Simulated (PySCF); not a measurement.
# C₂H₈AsB: NMR shifts at several levels of theory, part 2 of 2

PySCF 2.14.0. Atoms count from 0. Earlier steps stand in the parts before.

## 6. Shielding tensors: PBE0/cc-pVDZ

The job: settings as JSON, then the geometry in Å.

```
{"job": {"kind": "nmr", "xc": "PBE0", "basis": "cc-pVDZ", "pop": true}, "charge": 0, "multiplicity": 1}
B      2.609694    -0.324693     0.380982
As     0.938338     0.652149     0.715334
C     -0.506156    -0.393902    -0.131704
C     -1.852801     0.303512    -0.049104
H      3.645426     0.288223     0.286575
H      2.622299    -1.531260     0.454828
H      1.054154     1.821057    -0.243853
H     -0.520762    -1.352173     0.411383
H     -0.233710    -0.616458    -1.173378
H     -2.644862    -0.316964    -0.497854
H     -1.844921     1.264802    -0.586961
H     -2.138440     0.511020     0.993614
```

Method: GIAO PBE0/cc-pVDZ NMR shielding, non-relativistic, gas phase.

The program printed:

```text
coarse grid: 42648 points
cycle   1  E = -2341.2615524135  dE = -6.549e-01  |g| = 2.516e-01  |ddm| = 5.982e+00
cycle   2  E = -2341.2607372580  dE =  8.152e-04  |g| = 2.726e-01  |ddm| = 1.139e+00
cycle   3  E = -2341.2811486767  dE = -2.041e-02  |g| = 3.561e-02  |ddm| = 5.094e-01
cycle   4  E = -2341.2814654830  dE = -3.168e-04  |g| = 1.775e-02  |ddm| = 1.004e-01
cycle   5  E = -2341.2815646803  dE = -9.920e-05  |g| = 2.892e-03  |ddm| = 3.694e-02
cycle   6  E = -2341.2815672427  dE = -2.562e-06  |g| = 1.064e-03  |ddm| = 9.346e-03
final grid: 89680 points
cycle   7  E = -2341.2815986308  dE =  1.138e-07  |g| = 1.211e-03  |ddm| = 5.727e-03
cycle   8  E = -2341.2815983049  dE =  3.259e-07  |g| = 1.518e-03  |ddm| = 6.603e-03
cycle   9  E = -2341.2815991254  dE = -8.205e-07  |g| = 1.181e-04  |ddm| = 3.680e-03
cycle  10  E = -2341.2815991304  dE = -4.963e-09  |g| = 1.658e-05  |ddm| = 2.678e-04
cycle  11  E = -2341.2815991304  dE = -5.548e-11  |g| = 2.816e-06  |ddm| = 3.182e-05
converged SCF energy = -2341.2815991304

GIAO shielding tensors (ppm)
atom      isotropic    diamagn.    paramagn.     s11        s22        s33       span
  0 B       18.638     197.335    -178.697    -98.743      9.799    144.858    243.601
  1 As    1611.827    2874.597   -1262.770   1367.470   1631.846   1836.166    468.696
  2 C      178.533     245.849     -67.316    159.086    182.607    193.906     34.820
  3 C      180.221     243.584     -63.362    168.082    175.231    197.352     29.270
  4 H       21.830      28.851      -7.020     11.468     26.495     27.528     16.060
  5 H       21.842      29.817      -7.975     10.768     26.526     28.232     17.463
  6 H       26.933      29.610      -2.677     20.084     24.074     36.640     16.557
  7 H       29.590      31.133      -1.543     24.300     28.211     36.258     11.958
  8 H       28.899      31.509      -2.610     22.666     28.560     35.472     12.806
  9 H       29.920      27.960       1.960     24.967     27.203     37.589     12.623
 10 H       30.370      29.507       0.863     25.712     29.127     36.271     10.560
 11 H       30.064      28.948       1.116     26.168     28.447     35.577      9.409
```

Run time: 9.7 s. Hardware: 1 thread of Arm Neoverse V2, shared host; peak memory 0.63 GiB.

In short: δ C2 18.2, C3 16.5, B0 95.2, As1 408, H4 9.45, H6 4.36 ppm (means over like atoms).

## 7. NMR shieldings: PBE0/cc-pVTZ

Same as in step 6 but for these lines:

```diff
@@ -1,2 +1,2 @@
-{"job": {"kind": "nmr", "xc": "PBE0", "basis": "cc-pVDZ", "pop": true}, "charge": 0, "multiplicity": 1}
+{"job": {"kind": "nmr", "xc": "PBE0", "basis": "cc-pVTZ", "pop": true}, "charge": 0, "multiplicity": 1}
 B      2.609694    -0.324693     0.380982
```

With the program's defaults for keys left out, this is: GIAO PBE0/cc-pVTZ NMR shielding, non-relativistic, gas phase.

The program printed:

```text
coarse grid: 42648 points
cycle   1  E = -2341.3588865674  dE = -6.892e-01  |g| = 3.573e-01  |ddm| = 6.502e+00
cycle   2  E = -2341.3565153426  dE =  2.371e-03  |g| = 3.567e-01  |ddm| = 1.153e+00
cycle   3  E = -2341.3846560003  dE = -2.814e-02  |g| = 5.863e-02  |ddm| = 5.985e-01
cycle   4  E = -2341.3855371166  dE = -8.811e-04  |g| = 1.819e-02  |ddm| = 1.133e-01
cycle   5  E = -2341.3856215871  dE = -8.447e-05  |g| = 5.966e-03  |ddm| = 3.585e-02
cycle   6  E = -2341.3856320070  dE = -1.042e-05  |g| = 1.281e-03  |ddm| = 1.199e-02
cycle   7  E = -2341.3856325285  dE = -5.215e-07  |g| = 4.219e-04  |ddm| = 2.566e-03
final grid: 89680 points
cycle   8  E = -2341.3856379852  dE = -5.668e-08  |g| = 5.449e-04  |ddm| = 4.610e-03
cycle   9  E = -2341.3856379143  dE =  7.091e-08  |g| = 7.310e-04  |ddm| = 1.899e-03
cycle  10  E = -2341.3856380620  dE = -1.476e-07  |g| = 4.901e-05  |ddm| = 1.134e-03
cycle  11  E = -2341.3856380627  dE = -7.367e-10  |g| = 8.121e-06  |ddm| = 8.903e-05
converged SCF energy = -2341.3856380627

GIAO shielding tensors (ppm)
atom      isotropic    diamagn.    paramagn.     s11        s22        s33       span
  0 B        5.424     195.858    -190.434   -115.836     -6.067    138.177    254.013
  1 As    1524.056    2875.587   -1351.531   1268.761   1541.753   1761.653    492.892
  2 C      170.144     242.409     -72.265    150.763    173.820    185.849     35.086
  3 C      171.345     241.598     -70.253    158.726    166.124    189.186     30.460
  4 H       21.971      28.788      -6.816     11.413     26.444     28.057     16.644
  5 H       22.006      29.297      -7.291     10.731     26.532     28.754     18.023
  6 H       26.879      29.462      -2.583     20.216     24.130     36.293     16.078
  7 H       29.539      30.507      -0.968     24.220     28.162     36.236     12.017
  8 H       28.802      30.679      -1.876     22.524     28.556     35.327     12.803
  9 H       29.883      28.620       1.263     24.906     27.106     37.637     12.730
 10 H       30.354      29.366       0.988     25.702     29.056     36.303     10.601
 11 H       30.031      28.972       1.059     26.132     28.384     35.576      9.445
```

Run time: 29 s. Hardware: 1 thread of Arm Neoverse V2, shared host; peak memory 0.99 GiB.

Key values: δ C2 17.1, C3 15.9, B0 97.3, As1 443, H4 9.30, H6 4.41 ppm (means over like atoms).

## 8. Shielding tensors: PBE0/aug-cc-pVDZ

Same as in step 7 but for these lines:

```diff
@@ -1,2 +1,2 @@
-{"job": {"kind": "nmr", "xc": "PBE0", "basis": "cc-pVTZ", "pop": true}, "charge": 0, "multiplicity": 1}
+{"job": {"kind": "nmr", "xc": "PBE0", "basis": "aug-cc-pVDZ", "pop": true}, "charge": 0, "multiplicity": 1}
 B      2.609694    -0.324693     0.380982
```

Method: GIAO PBE0/aug-cc-pVDZ NMR shielding, non-relativistic, gas phase.

The program printed:

```text
coarse grid: 42648 points
cycle   1  E = -2341.2674656261  dE = -6.575e-01  |g| = 2.625e-01  |ddm| = 7.441e+00
cycle   2  E = -2341.2654816139  dE =  1.984e-03  |g| = 2.877e-01  |ddm| = 1.376e+00
cycle   3  E = -2341.2882723526  dE = -2.279e-02  |g| = 3.828e-02  |ddm| = 5.795e-01
cycle   4  E = -2341.2886435549  dE = -3.712e-04  |g| = 1.849e-02  |ddm| = 1.227e-01
cycle   5  E = -2341.2887515264  dE = -1.080e-04  |g| = 3.023e-03  |ddm| = 4.899e-02
cycle   6  E = -2341.2887543386  dE = -2.812e-06  |g| = 1.255e-03  |ddm| = 1.064e-02
final grid: 89680 points
cycle   7  E = -2341.2887855400  dE =  1.618e-07  |g| = 1.475e-03  |ddm| = 1.246e-02
cycle   8  E = -2341.2887850187  dE =  5.213e-07  |g| = 1.885e-03  |ddm| = 8.579e-03
cycle   9  E = -2341.2887862675  dE = -1.249e-06  |g| = 1.378e-04  |ddm| = 4.929e-03
cycle  10  E = -2341.2887862742  dE = -6.750e-09  |g| = 2.091e-05  |ddm| = 3.916e-04
cycle  11  E = -2341.2887862744  dE = -1.255e-10  |g| = 4.192e-06  |ddm| = 4.942e-05
converged SCF energy = -2341.2887862744

GIAO shielding tensors (ppm)
atom      isotropic    diamagn.    paramagn.     s11        s22        s33       span
  0 B       15.967     221.897    -205.930    -99.515      5.964    141.454    240.969
  1 As    1608.805    2868.196   -1259.391   1365.559   1630.767   1830.089    464.530
  2 C      176.482     221.172     -44.689    156.869    180.799    191.777     34.908
  3 C      179.674     204.711     -25.037    168.112    174.566    196.344     28.232
  4 H       21.826      24.730      -2.904     11.411     26.462     27.606     16.195
  5 H       21.851      28.455      -6.603     10.737     26.552     28.264     17.528
  6 H       26.924      24.928       1.996     20.201     24.165     36.406     16.205
  7 H       29.587      30.873      -1.286     24.304     28.258     36.198     11.893
  8 H       28.874      32.168      -3.294     22.729     28.575     35.317     12.588
  9 H       29.917      28.886       1.031     25.008     27.173     37.569     12.561
 10 H       30.409      27.283       3.127     25.825     29.121     36.282     10.457
 11 H       30.085      27.534       2.551     26.267     28.453     35.536      9.270
```

Run time: 18 s. Hardware: 1 thread of Arm Neoverse V2, shared host; peak memory 0.83 GiB.

Key values: δ C2 18.6, C3 15.4, B0 94.2, As1 404, H4 9.56, H6 4.47 ppm (means over like atoms).

## 9. NMR shieldings: PBE0/pcSseg-0

Same as in step 8 but for these lines:

```diff
@@ -1,2 +1,2 @@
-{"job": {"kind": "nmr", "xc": "PBE0", "basis": "aug-cc-pVDZ", "pop": true}, "charge": 0, "multiplicity": 1}
+{"job": {"kind": "nmr", "xc": "PBE0", "basis": "pcSseg-0", "pop": true}, "charge": 0, "multiplicity": 1}
 B      2.609694    -0.324693     0.380982
```

Level: GIAO PBE0/pcSseg-0 NMR shielding, non-relativistic, gas phase.

The program printed:

```text
coarse grid: 42648 points
cycle   1  E = -2338.5145271490  dE = -1.257e+00  |g| = 2.256e-01  |ddm| = 3.181e+00
cycle   2  E = -2338.5158260669  dE = -1.299e-03  |g| = 2.009e-01  |ddm| = 4.993e-01
cycle   3  E = -2338.5264456022  dE = -1.062e-02  |g| = 4.206e-02  |ddm| = 2.887e-01
cycle   4  E = -2338.5268979655  dE = -4.524e-04  |g| = 1.351e-02  |ddm| = 7.122e-02
cycle   5  E = -2338.5269565137  dE = -5.855e-05  |g| = 2.119e-03  |ddm| = 2.007e-02
cycle   6  E = -2338.5269577395  dE = -1.226e-06  |g| = 9.053e-04  |ddm| = 4.335e-03
final grid: 89680 points
cycle   7  E = -2338.5269728941  dE = -2.960e-08  |g| = 9.003e-04  |ddm| = 3.377e-03
cycle   8  E = -2338.5269728278  dE =  6.633e-08  |g| = 9.923e-04  |ddm| = 3.246e-03
cycle   9  E = -2338.5269731634  dE = -3.356e-07  |g| = 9.816e-05  |ddm| = 1.739e-03
cycle  10  E = -2338.5269731672  dE = -3.831e-09  |g| = 1.219e-05  |ddm| = 1.702e-04
cycle  11  E = -2338.5269731673  dE = -3.911e-11  |g| = 1.571e-06  |ddm| = 1.699e-05
converged SCF energy = -2338.5269731673

GIAO shielding tensors (ppm)
atom      isotropic    diamagn.    paramagn.     s11        s22        s33       span
  0 B        0.019     196.838    -196.819   -126.447    -12.882    139.387    265.834
  1 As    1550.749    2867.953   -1317.204   1226.481   1633.222   1792.542    566.061
  2 C      178.977     252.174     -73.197    159.923    182.383    194.624     34.700
  3 C      176.275     245.866     -69.591    162.504    171.378    194.942     32.438
  4 H       22.865      28.570      -5.705     12.749     27.722     28.125     15.376
  5 H       22.935      28.803      -5.868     11.895     27.671     29.238     17.343
  6 H       28.050      29.712      -1.662     20.862     25.100     38.188     17.326
  7 H       31.155      32.255      -1.100     25.218     29.989     38.259     13.042
  8 H       30.763      32.116      -1.354     23.923     30.345     38.020     14.096
  9 H       31.282      29.002       2.281     25.829     28.423     39.595     13.766
 10 H       31.752      29.213       2.539     26.901     30.382     37.972     11.071
 11 H       31.469      28.950       2.519     27.157     29.785     37.466     10.309
```

Wall time 5 s (1 thread of Arm Neoverse V2, shared host); peak memory 0.44 GiB.

Key values: δ C3 17.2, C2 14.5, B0 104.9, As1 438, H4 9.93, H6 4.78 ppm (means over like atoms).

## 10. Side by side: NMR shifts

Shifts (ppm) of some atoms, chosen among heavy atoms and hydrogens apart, means over like atoms, with basis size and wall time:

```tsv
run	C2	C3	H4	H6	H7	B0	As1	functions	time
PBE0/6-31G*	16.4	16.0	9.38	4.40	2.11	90.6	374	90	7.2 s
PBE0/def2-SVP	15.3	14.9	9.42	4.33	1.93	94.6	416	114	8.6 s
PBE0/def2-TZVP	17.5	16.1	9.39	4.47	2.09	98.6	458	189	18 s
PBE0/cc-pVDZ	18.2	16.5	9.45	4.36	2.05	95.2	408	109	9.7 s
PBE0/cc-pVTZ	17.1	15.9	9.30	4.41	2.12	97.3	443	245	29 s
PBE0/aug-cc-pVDZ	18.6	15.4	9.56	4.47	2.16	94.2	404	177	18 s
PBE0/pcSseg-0	14.5	17.2	9.93	4.78	1.87	104.9	438	68	5 s
```

## 11. Results

What follows sums up all 2 parts.

| quantity | value |
| --- | --- |
| point group | C1 |
| rotational constants (main isotopes) | 12.40, 2.63, 2.29 GHz |
| ¹³C shifts against TMS (PBE0/6-31G*) | 16.4, 16.0 ppm |
| ¹H shifts against TMS (PBE0/6-31G*, means over atoms taken as alike) | 9.38, 4.40, 2.11, 1.25 ppm |
| ¹¹B shifts against BF3·OEt2 (PBE0/6-31G*) | 90.6 ppm |
| ⁷⁵As shifts against AsH3 (PBE0/6-31G*) | 374 ppm |
| range of the shift of As1 | 374 to 458 ppm |

In words: Single values in the summary come from the first run of each kind that ended normally (PBE0/6-31G*), which need not be the best level. Relaxing lowered the energy by 0.180 eV in 6 steps; the close pair that moved most is B0–H5, from 1.142 to 1.209 Å. At PBE0/6-31G*: The widest tensor belongs to As1: span 431 ppm, with a paramagnetic part of -1248 ppm. Across the 7 runs the shift of As1 moves most, between 374 (PBE0/6-31G*) and 458 ppm (PBE0/def2-TZVP). Spin-orbit coupling is left out, which matters for shieldings and couplings at and beside the heavy atoms.
